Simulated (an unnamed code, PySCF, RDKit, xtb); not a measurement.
# Which structure has the formula Si3H8O?, part 2 of 2

Task: start from the formula Si3H8O, draw up candidate structures, narrow them down in stages, and characterise the one that lies lowest at 298.15 K.

xtb, the unnamed code and PySCF; isolated molecules. Earlier steps stand in the parts before.

## 8. Thermal terms of the finalists

At 298.15 K and 1 atm, ideal gas, rigid rotor and harmonic oscillator:

| label | SMILES | spin | point group | lowest mode (cm⁻¹) | zero-point (kcal/mol) | G − E (kcal/mol) |
| --- | --- | --- | --- | --- | --- | --- |
| c959b | [SiH3]O[SiH2][SiH3] | singlet | Cs | 28 | 45.4 | 23.1 |
| c959a | [SiH3]O[SiH2][SiH3] | singlet | C1 | 24 | 45.4 | 22.7 |
| c634b | O[SiH2][SiH2][SiH3] | singlet | C1 | 33 | 46.1 | 24.4 |

Chiral structures get −RT ln 2 for their mirror image.

## 9. Energies at the top level

Single points at CCSD(T)/def2-SVP + MP2/def2-TZVPP - MP2/def2-SVP on the refined geometries decide the order.

c959b, CCSD(T)/def2-SVP:

The input, input.yaml:

```yaml
basis:
  gaussian:
    orbitals: def2-SVP
crystal:
  periodic: [false, false, false]
  atoms:
    - {symbol: O, position_ang: [-0.487857, -0.100889, -2.011076]}
    - {symbol: Si, position_ang: [-0.830902, -1.126927, -3.259211]}
    - {symbol: Si, position_ang: [-0.272571, 0.170908, -0.389620]}
    - {symbol: Si, position_ang: [0.251683, 2.433457, -0.037884]}
    - {symbol: H, position_ang: [-0.784419, -0.356885, -4.527205]}
    - {symbol: H, position_ang: [-2.186931, -1.718856, -3.097011]}
    - {symbol: H, position_ang: [0.164875, -2.231460, -3.322084]}
    - {symbol: H, position_ang: [-1.512804, -0.189956, 0.358317]}
    - {symbol: H, position_ang: [0.824021, -0.696419, 0.132906]}
    - {symbol: H, position_ang: [0.444186, 2.672300, 1.421507]}
    - {symbol: H, position_ang: [1.507169, 2.812660, -0.743305]}
    - {symbol: H, position_ang: [-0.843274, 3.322002, -0.516649]}
total_charge: 0
correlation:
  method: ccsd_t
  frozen_orbitals: {Si: 5, H: 0, O: 1}
```

On the command line:

```bash
$ dft run input.yaml --threads 1 --pin off --max-ram 2610MiB --events-out events.jsonl --progress --plain --runs-dir runs
```

Output (excerpt; [...] marks lines left out):

```text
Warning: RAYON_NUM_THREADS=1 ignored (pool sized by the plan → 1); use --threads N
Functional definition: HF
  name "HF"
[...]
1037 factors; integrals over basis functions are off by at most 1.2e-3 eV
[...]
mean field -25743.46923152 eV, -946.0550447080 hartree, gradient 2.1e-6 eV, S^2 0.000000; 0 other end points of the search recorded, 0 dependent functions left out
16 core orbitals not correlated: weight in the atoms' cores, before any rotation towards them, 1.000 or more for the frozen orbitals, at most 0.000 for the correlated occupied ones
reference -25743.46923152 eV, -946.0550447080 hartree; 13, 13 occupied and 79, 79 virtual orbitals, 1037 factors
second order -13.16649846 eV of doubles, -0.00000000 eV of singles
cycle   1  -14.35979864 eV  change    -1.2e0 eV  update   1.0e-1
[...]
cycle   8  -14.98451227 eV  change    5.3e-6 eV  update   3.1e-5
perturbative correction -0.33665764 eV, -0.0123719402 hartree
Total energy: -25758.79040143 eV, -946.6180873172 hartree
```

It took 11 s on 1 thread of Arm Neoverse V1, shared host; peak memory 0.42 GiB.

## 10. c959b at MP2/def2-TZVPP

input.yaml, as its differences from that of step 9:

```diff
@@ -2,3 +2,3 @@
   gaussian:
-    orbitals: def2-SVP
+    orbitals: def2-TZVPP
 crystal:
@@ -20,3 +20,3 @@
 correlation:
-  method: ccsd_t
+  method: mp2
   frozen_orbitals: {Si: 5, H: 0, O: 1}
```

On the command line:

```bash
$ dft run input.yaml --threads 1 --pin off --max-ram 2610MiB --events-out events.jsonl --progress --plain --runs-dir runs
```

Output (excerpt; [...] marks lines left out):

```text
Warning: RAYON_NUM_THREADS=1 ignored (pool sized by the plan → 1); use --threads N
[... 2 set-up lines as earlier in the session ...]
[...]
1526 factors; integrals over basis functions are off by at most 1.1e-3 eV
[...]
mean field -25754.75473676 eV, -946.4697793761 hartree, gradient 6.7e-6 eV, S^2 0.000000; 0 other end points of the search recorded, 0 dependent functions left out
16 core orbitals not correlated: weight in the atoms' cores, before any rotation towards them, 1.000 or more for the frozen orbitals, at most 0.000 for the correlated occupied ones
reference -25754.75473676 eV, -946.4697793761 hartree; 13, 13 occupied and 240, 240 virtual orbitals, 1526 factors
second order -16.68062130 eV of doubles, -0.00000000 eV of singles
Total energy: -25771.43535806 eV, -947.0827809023 hartree
```

Run time: 12 s. Hardware: 1 thread of Arm Neoverse V1, shared host; peak memory 0.59 GiB.

## 11. c959a at CCSD(T)/def2-SVP

The input, input.yaml:

```yaml
basis:
  gaussian: {orbitals: def2-SVP}
crystal:
  periodic: [false, false, false]
  atoms:
    - {symbol: O, position_ang: [-0.053670, 0.777960, 1.885617]}
    - {symbol: Si, position_ang: [-0.335101, -0.701867, 2.559043]}
    - {symbol: Si, position_ang: [0.820340, 1.816679, 0.936022]}
    - {symbol: Si, position_ang: [0.547875, 1.372122, -1.360117]}
    - {symbol: H, position_ang: [0.896807, -1.229263, 3.207298]}
    - {symbol: H, position_ang: [-0.776714, -1.673394, 1.521460]}
    - {symbol: H, position_ang: [-1.404374, -0.563506, 3.579358]}
    - {symbol: H, position_ang: [2.269769, 1.727772, 1.282119]}
    - {symbol: H, position_ang: [0.365269, 3.201759, 1.236060]}
    - {symbol: H, position_ang: [1.024393, 0.004035, -1.708645]}
    - {symbol: H, position_ang: [-0.877286, 1.488877, -1.776631]}
    - {symbol: H, position_ang: [1.347206, 2.356602, -2.144794]}
total_charge: 0
correlation: {method: ccsd_t, frozen_orbitals: {Si: 5, H: 0, O: 1}}
```

On the command line:

```bash
$ dft run input.yaml --threads 1 --pin off --max-ram 2610MiB --events-out events.jsonl --progress --plain --runs-dir runs
```

Output (excerpt; [...] marks lines left out):

```text
Warning: RAYON_NUM_THREADS=1 ignored (pool sized by the plan → 1); use --threads N
[... 2 set-up lines as earlier in the session ...]
[...]
1036 factors; integrals over basis functions are off by at most 1.2e-3 eV
[...]
mean field -25743.45742051 eV, -946.0546106617 hartree, gradient 2.2e-6 eV, S^2 0.000000; 0 other end points of the search recorded, 0 dependent functions left out
16 core orbitals not correlated: weight in the atoms' cores, before any rotation towards them, 1.000 or more for the frozen orbitals, at most 0.000 for the correlated occupied ones
reference -25743.45742051 eV, -946.0546106617 hartree; 13, 13 occupied and 79, 79 virtual orbitals, 1036 factors
second order -13.16988040 eV of doubles, -0.00000000 eV of singles
cycle   1  -14.36238392 eV  change    -1.2e0 eV  update   1.0e-1
[...]
cycle   8  -14.98769294 eV  change    1.2e-5 eV  update   3.2e-5
perturbative correction -0.33760408 eV, -0.0124067211 hartree
Total energy: -25758.78271754 eV, -946.6178049395 hartree
```

Run time: 11 s. Hardware: 1 thread of Arm Neoverse V1, shared host; peak memory 0.42 GiB.

## 12. The ranking

Energies in kcal/mol from c959a; G adds the thermal terms to the CCSD(T)/def2-SVP + MP2/def2-TZVPP - MP2/def2-SVP energy. The columns left of the relaxed level are at the tight-binding geometries.

| label | SMILES | spin | GFN2-xTB | HF/STO-3G | r2SCAN-D4/def2-SVP | B3LYP/6-31G* | HF/def2-SVP | MP2/def2-SVP | CCSD(T)/def2-SVP + MP2/def2-TZVPP - MP2/def2-SVP | G | share at equilibrium | T1 |
| --- | --- | --- | --- | --- | --- | --- | --- | --- | --- | --- | --- | --- |
| c959a | [SiH3]O[SiH2][SiH3] | singlet | 0.0 | 0.0 | 0.0 | 0.0 | 0.0 | 0.0 | 0.0 | 0.0 | 57.9 % | 0.012 |
| c959b | [SiH3]O[SiH2][SiH3] | singlet | 0.0 | -0.3 | 0.0 | 0.0 | -0.3 | -0.2 | -0.1 | 0.2 | 42.1 % | 0.012 |
| c634b | O[SiH2][SiH2][SiH3] | singlet | 48.3 | 6.2 | 18.5 | 23.3 | 27.4 | 22.7 | 22.9 | 24.6 | < 0.1 % | 0.012 |

Lowest found: c959a, `[SiH3]O[SiH2][SiH3]`, a singlet of point group C1. Bond lengths: O1–Si2 1.650 Å, O1–Si3 1.657 Å, Si3–Si4 2.355 Å, Si2–H5 1.489 Å, Si2–H6 1.488 Å, Si2–H7 1.484 Å, Si3–H8 1.493 Å, Si3–H9 1.488 Å, Si4–H10 1.490 Å, Si4–H11 1.489 Å, Si4–H12 1.491 Å. Some angles: Si2–O1–Si3 152.4°, O1–Si3–Si4 112.3°, O1–Si2–H5 110.8°, O1–Si2–H6 110.6°, O1–Si2–H7 108.7°, O1–Si3–H8 110.0°, O1–Si3–H9 107.9°, Si4–Si3–H8 109.1°, Si4–Si3–H9 109.7°, Si3–Si4–H10 111.4°.

```xyz
12

O    -0.0537    0.7780    1.8856
Si   -0.3351   -0.7019    2.5590
Si    0.8203    1.8167    0.9360
Si    0.5479    1.3721   -1.3601
H     0.8968   -1.2293    3.2073
H    -0.7767   -1.6734    1.5215
H    -1.4044   -0.5635    3.5794
H     2.2698    1.7278    1.2821
H     0.3653    3.2018    1.2361
H     1.0244    0.0040   -1.7086
H    -0.8773    1.4889   -1.7766
H     1.3472    2.3566   -2.1448
```

## 13. Density, orbitals and dipole (PBE0/def2-TZVPD)

input.yaml, as its differences from that of step 11:

```diff
@@ -1,3 +1 @@
-basis:
-  gaussian: {orbitals: def2-SVP}
 crystal:
@@ -17,3 +15,7 @@
     - {symbol: H, position_ang: [1.347206, 2.356602, -2.144794]}
-total_charge: 0
-correlation: {method: ccsd_t, frozen_orbitals: {Si: 5, H: 0, O: 1}}
+basis:
+  gaussian:
+    orbitals: def2-TZVPD
+hamiltonian:
+  xc: {name: PBE0}
+output: {forces: true, orbitals: {seedname: orbitals}}
```

On the command line:

```bash
$ dft run input.yaml --threads 1 --pin off --max-ram 2610MiB --events-out events.jsonl --progress --plain --runs-dir runs
```

Output (excerpt; [...] marks lines left out):

```text
Warning: RAYON_NUM_THREADS=1 ignored (pool sized by the plan → 1); use --threads N
Functional definition: PBE0
  name "PBE0"
[...]
1480 factors; their error is unknown
[...]
mean field -25801.35975149 eV, -948.1824820776 hartree, gradient 4.3e-5 eV, S^2 0.000000; 0 other end points of the search recorded, 0 dependent functions left out
[...]
reference -25801.35979633 eV, -948.1824837254 hartree; 29, 29 occupied and 212, 212 virtual orbitals, 1480 factors
[...]
Atom 7 at     2.269769     1.727772     1.282119 Å, force    -0.048612    -0.025996     0.008643 eV/Å
Atom 8 at     0.365269     3.201759     1.236060 Å, force    -0.012650    -0.041063     0.007938 eV/Å
Atom 9 at     1.024393     0.004035    -1.708645 Å, force    -0.002146     0.016387     0.031023 eV/Å
Atom 10 at    -0.877286     1.488877    -1.776631 Å, force     0.015034     0.003943     0.031291 eV/Å
Atom 11 at     1.347206     2.356602    -2.144794 Å, force    -0.007860    -0.008240     0.042424 eV/Å
Dipole moment:     0.036485    -0.031970    -0.001343 e Å
```

Run time: 20 s. Hardware: 1 thread of Arm Neoverse V1, shared host; peak memory 0.71 GiB.

## 14. Frequencies after a tight-binding relaxation (GFN2-xTB)

The input, start.xyz:

```xyz
12
c959a
O     -0.053670     0.777960     1.885617
Si    -0.335101    -0.701867     2.559043
Si     0.820340     1.816679     0.936022
Si     0.547875     1.372122    -1.360117
H      0.896807    -1.229263     3.207298
H     -0.776714    -1.673394     1.521460
H     -1.404374    -0.563506     3.579358
H      2.269769     1.727772     1.282119
H      0.365269     3.201759     1.236060
H      1.024393     0.004035    -1.708645
H     -0.877286     1.488877    -1.776631
H      1.347206     2.356602    -2.144794
```

On the command line:

```bash
$ xtb start.xyz --gfn 2 --ohess tight
```

Output (excerpt; [...] marks lines left out):

```text
[...]
         ::                     SUMMARY                     ::
         :::::::::::::::::::::::::::::::::::::::::::::::::::::
         :: total energy             -13.434404264393 Eh    ::
         :: gradient norm              0.000244622965 Eh/a0 ::
         :: HOMO-LUMO gap              4.243035742836 eV    ::
         ::.................................................::
         :: SCC energy               -13.542427067250 Eh    ::
         :: -> isotropic ES            0.053857829946 Eh    ::
         :: -> anisotropic ES          0.000658082965 Eh    ::
         :: -> anisotropic XC          0.003155317508 Eh    ::
         :: -> dispersion             -0.008398003408 Eh    ::
         :: repulsion energy           0.108022802856 Eh    ::
         :: add. restraining           0.000000000000 Eh    ::
         :: total charge              -0.000000000000 e     ::
         :::::::::::::::::::::::::::::::::::::::::::::::::::::
[...]
          | TOTAL ENERGY              -13.434404264396 Eh   |
          | TOTAL ENTHALPY            -13.356439012714 Eh   |
          | TOTAL FREE ENERGY         -13.401330352331 Eh   |
          | GRADIENT NORM               0.000244604564 Eh/α |
[...]
```

## 15. Electronic excitations (TD-B3LYP/def2-SVPD)

An in-house driver calls PySCF's response routines at TD-B3LYP/def2-SVPD; it has no typed input.

Output:

```text
coarse grid: 10920 points
cycle   1  E = -948.0780543836  dE = -4.950e-02  |g| = 7.581e-01  |ddm| = 3.758e+00
cycle   2  E = -947.7335318378  dE =  3.445e-01  |g| = 1.505e+00  |ddm| = 1.967e+00
cycle   3  E = -948.1839691574  dE = -4.504e-01  |g| = 7.509e-02  |ddm| = 1.390e+00
cycle   4  E = -948.1854617079  dE = -1.493e-03  |g| = 2.635e-02  |ddm| = 2.037e-01
cycle   5  E = -948.1857330837  dE = -2.714e-04  |g| = 3.483e-03  |ddm| = 5.666e-02
cycle   6  E = -948.1857374092  dE = -4.326e-06  |g| = 8.390e-04  |ddm| = 7.835e-03
final grid: 89968 points
cycle   7  E = -948.3120062091  dE = -6.066e-06  |g| = 1.629e-03  |ddm| = 4.140e-02
cycle   8  E = -948.3120055419  dE =  6.672e-07  |g| = 2.570e-03  |ddm| = 4.402e-03
cycle   9  E = -948.3120067611  dE = -1.219e-06  |g| = 3.018e-04  |ddm| = 2.322e-03
cycle  10  E = -948.3120067858  dE = -2.465e-08  |g| = 3.347e-05  |ddm| = 4.898e-04
cycle  11  E = -948.3120067861  dE = -2.806e-10  |g| = 9.673e-06  |ddm| = 8.670e-05
converged SCF energy = -948.3120067861

Static polarisability (au): isotropic 89.210, principal 78.598 86.789 102.244

Singlet excitations
state   eV       nm        f      main configurations
  1   5.9957    206.8   0.00910   H->L 0.98
  2   6.7387    184.0   0.00048   H-1->L 0.98
  3   7.0131    176.8   0.00660   H->L+1 0.95
  4   7.0739    175.3   0.02099   H->L+2 0.92
  5   7.3091    169.6   0.29158   H->L+3 0.86
  6   7.3916    167.7   0.01482   H-2->L 0.74, H->L+4 0.12
  7   7.5763    163.6   0.03923   H->L+4 0.61, H->L+5 0.25
  8   7.6553    162.0   0.00060   H->L+5 0.58, H->L+4 0.14, H-2->L 0.13

Triplet excitations (Tamm-Dancoff, eV): 5.4956 6.2403 6.4677
```

The roots found:

| excited state | energy (eV) | strength |
| --- | --- | --- |
| 1 | 5.996 | 0.0091 |
| 2 | 6.739 | 0.0005 |
| 3 | 7.013 | 0.0066 |
| 4 | 7.074 | 0.0210 |
| 5 | 7.309 | 0.2916 |
| 6 | 7.392 | 0.0148 |
| 7 | 7.576 | 0.0392 |
| 8 | 7.655 | 0.0006 |

## 16. NMR shieldings (GIAO PBE0/pcSseg-1)

An in-house driver calls PySCF's response routines at GIAO PBE0/pcSseg-1; it has no typed input.

Output:

```text
coarse grid: 10920 points
cycle   1  E = -947.9480819997  dE = -5.815e-02  |g| = 7.291e-01  |ddm| = 3.014e+00
cycle   2  E = -947.7272577509  dE =  2.208e-01  |g| = 1.286e+00  |ddm| = 1.598e+00
cycle   3  E = -948.0398060177  dE = -3.125e-01  |g| = 7.008e-02  |ddm| = 1.213e+00
cycle   4  E = -948.0408626491  dE = -1.057e-03  |g| = 2.039e-02  |ddm| = 1.036e-01
cycle   5  E = -948.0409621585  dE = -9.951e-05  |g| = 2.350e-03  |ddm| = 2.887e-02
cycle   6  E = -948.0409635994  dE = -1.441e-06  |g| = 6.782e-04  |ddm| = 3.673e-03
final grid: 89968 points
cycle   7  E = -948.0724035809  dE = -4.445e-06  |g| = 6.481e-03  |ddm| = 1.014e-02
cycle   8  E = -948.0723915362  dE =  1.204e-05  |g| = 1.043e-02  |ddm| = 1.082e-02
cycle   9  E = -948.0724101932  dE = -1.866e-05  |g| = 4.173e-04  |ddm| = 7.276e-03
cycle  10  E = -948.0724102238  dE = -3.066e-08  |g| = 4.123e-05  |ddm| = 4.101e-04
cycle  11  E = -948.0724102242  dE = -3.820e-10  |g| = 8.857e-06  |ddm| = 6.140e-05
converged SCF energy = -948.0724102242

GIAO shielding tensors (ppm)
atom      isotropic    diamagn.    paramagn.     s11        s22        s33       span
  0 O      343.872     399.140     -55.269    259.292    378.811    393.512    134.221
  1 Si     389.838     878.446    -488.608    345.748    351.661    472.105    126.358
  2 Si     374.725     878.042    -503.317    300.367    352.301    471.506    171.140
  3 Si     461.786     881.113    -419.327    455.515    461.247    468.596     13.082
  4 H       26.335      28.303      -1.968     23.260     24.647     31.098      7.838
  5 H       26.368      30.386      -4.018     22.962     25.248     30.892      7.930
  6 H       26.387      27.707      -1.319     23.110     24.607     31.445      8.336
  7 H       25.822      28.279      -2.457     22.347     25.010     30.108      7.761
  8 H       25.878      27.504      -1.626     22.252     24.958     30.423      8.171
  9 H       27.771      30.417      -2.646     24.832     25.963     32.517      7.685
 10 H       27.755      29.899      -2.143     24.882     25.685     32.699      7.817
 11 H       28.099      28.802      -0.703     25.338     25.517     33.442      8.104
```

Isotropic shieldings, averaged over atoms that the bond graph makes equivalent (absolute, not shifts):

| atoms | shielding (ppm) |
| --- | --- |
| O1 | 343.9 |
| Si2 | 389.8 |
| Si3 | 374.7 |
| Si4 | 461.8 |
| H5, H6, H7 | 26.36 |
| H8, H9 | 25.85 |
| H10, H11, H12 | 27.88 |

## 17. The cation at the same geometry (PBE0/def2-TZVPD)

input.yaml, as its differences from that of step 13:

```diff
@@ -18,4 +18,7 @@
     orbitals: def2-TZVPD
+total_charge: 1
+magnetization:
+  spin_polarized: true
+  initial_magnetization: 1
 hamiltonian:
-  xc: {name: PBE0}
-output: {forces: true, orbitals: {seedname: orbitals}}
+  xc: pbe0
```

On the command line:

```bash
$ dft run input.yaml --threads 1 --pin off --max-ram 2610MiB --events-out events.jsonl --progress --plain --runs-dir runs
```

Output (excerpt; [...] marks lines left out):

```text
Warning: RAYON_NUM_THREADS=1 ignored (pool sized by the plan → 1); use --threads N
[... 2 set-up lines as earlier in the session ...]
[...]
1480 factors; their error is unknown
[...]
mean field -25791.59768879 eV, -947.8237328903 hartree, gradient 2.9e-5 eV, S^2 0.756054; 2 other end points of the search recorded, 0 dependent functions left out
reference -25791.59773406 eV, -947.8237345539 hartree; 29, 28 occupied and 212, 213 virtual orbitals, 1480 factors
Total energy: -25791.59773406 eV, -947.8237345539 hartree
```

Wall time 42 s (1 thread of Arm Neoverse V1, shared host); peak memory 0.84 GiB.

Difference from the parent: 9.76 eV.

## 18. The anion at the same geometry (PBE0/def2-TZVPD)

input.yaml, as its differences from that of step 17:

```diff
@@ -18,3 +18,3 @@
     orbitals: def2-TZVPD
-total_charge: 1
+total_charge: -1
 magnetization:
@@ -23,2 +23,4 @@
 hamiltonian:
-  xc: pbe0
+  xc: {name: PBE0}
+scf:
+  lower_state_search: off
```

On the command line:

```bash
$ dft run input.yaml --threads 1 --pin off --max-ram 2610MiB --events-out events.jsonl --progress --plain --runs-dir runs
```

Output (excerpt; [...] marks lines left out):

```text
Warning: RAYON_NUM_THREADS=1 ignored (pool sized by the plan → 1); use --threads N
[... 2 set-up lines as earlier in the session ...]
[...]
1480 factors; their error is unknown
[...]
mean field -25800.71183733 eV, -948.1586716712 hartree, gradient 6.4e-6 eV, S^2 0.752130; 0 other end points of the search recorded, 0 dependent functions left out
reference -25800.71190087 eV, -948.1586740065 hartree; 30, 29 occupied and 211, 212 virtual orbitals, 1480 factors
Total energy: -25800.71190087 eV, -948.1586740065 hartree
Checks for a lower state left out: stability, starts, cluster_reference, orbital_swaps, neighbouring_geometries, increment
```

Run time: 23 s. Hardware: 1 thread of Arm Neoverse V1, shared host; peak memory 0.53 GiB.

Parent less the species with the added electron: -0.65 eV. The extra electron isn't bound at this geometry, so the number measures the basis, not the molecule.

## 19. The triplet at the same geometry (PBE0/def2-TZVPD)

input.yaml, as its differences from that of step 18:

```diff
@@ -18,9 +18,6 @@
     orbitals: def2-TZVPD
-total_charge: -1
 magnetization:
   spin_polarized: true
-  initial_magnetization: 1
+  initial_magnetization: 2
 hamiltonian:
   xc: {name: PBE0}
-scf:
-  lower_state_search: off
```

On the command line:

```bash
$ dft run input.yaml --threads 1 --pin off --max-ram 2610MiB --events-out events.jsonl --progress --plain --runs-dir runs
```

Output (excerpt; [...] marks lines left out):

```text
Warning: RAYON_NUM_THREADS=1 ignored (pool sized by the plan → 1); use --threads N
[... 2 set-up lines as earlier in the session ...]
[...]
1480 factors; their error is unknown
[...]
mean field -25796.03975484 eV, -947.9869758068 hartree, gradient 2.5e-5 eV, S^2 2.004948; 6 other end points of the search recorded, 0 dependent functions left out
reference -25796.03980925 eV, -947.9869778063 hartree; 30, 28 occupied and 211, 213 virtual orbitals, 1480 factors
Total energy: -25796.03980925 eV, -947.9869778063 hartree
```

It took 56 s on 1 thread of Arm Neoverse V1, shared host; peak memory 0.6 GiB.

It lies 5.32 eV above the singlet.

## 20. Summary of results

This closing draws on all 2 parts.

| quantity | value |
| --- | --- |
| lowest structure found | [SiH3]O[SiH2][SiH3], singlet, C1 |
| next finalist | [SiH3]O[SiH2][SiH3], singlet, 0.2 kcal/mol higher in G |
| share at equilibrium, among the finalists | 57.9 % |
| funnel | 14 starts, 13 minima at GFN2-xTB, 7 screening runs, 3 relaxed, 3 ranked |
| harmonic wavenumbers, lowest and highest (B3LYP/6-31G*) | 24 and 2269 cm⁻¹ |
| rotational constants, same geometry | 0.2239, 0.04605, 0.04008 cm⁻¹ |
| dipole moment (PBE0/def2-TZVPD) | 0.23 D |
| HOMO energy (PBE0/def2-TZVPD) | -7.94 eV |
| LUMO energy (PBE0/def2-TZVPD) | -0.73 eV |
| HOMO–LUMO gap (PBE0/def2-TZVPD) | 7.21 eV |
| lowest excitation (TD-B3LYP/def2-SVPD) | 6.00 eV (f = 0.009) |
| strongest of the states computed, same level | 7.31 eV (f = 0.292) |
| lowest triplet excitation, same level, Tamm-Dancoff | 5.50 eV |
| vertical ionisation energy | 9.76 eV |
| vertical electron affinity | -0.65 eV (unbound: the value depends on the basis) |
| vertical triplet less singlet | +5.32 eV |

**Reading.** `[SiH3]O[SiH2][SiH3]` comes out lowest. The next finalist is drawn with the same bonds. At 0.2 kcal/mol the two aren't resolved. With modes this soft, harmonic terms can't settle so small a difference. GFN2-xTB, HF/STO-3G, r2SCAN-D4/def2-SVP, B3LYP/6-31G*, HF/def2-SVP and MP2/def2-SVP already put its bonding pattern lowest among the structures in one piece. Lowest found is not proven lowest: the search is finite, and each finalist counts with one conformer. Patterns outside the rules of the enumeration were met only by chance. The lowest isomer need not be the one that is made and kept in a bottle, which depends on barriers.
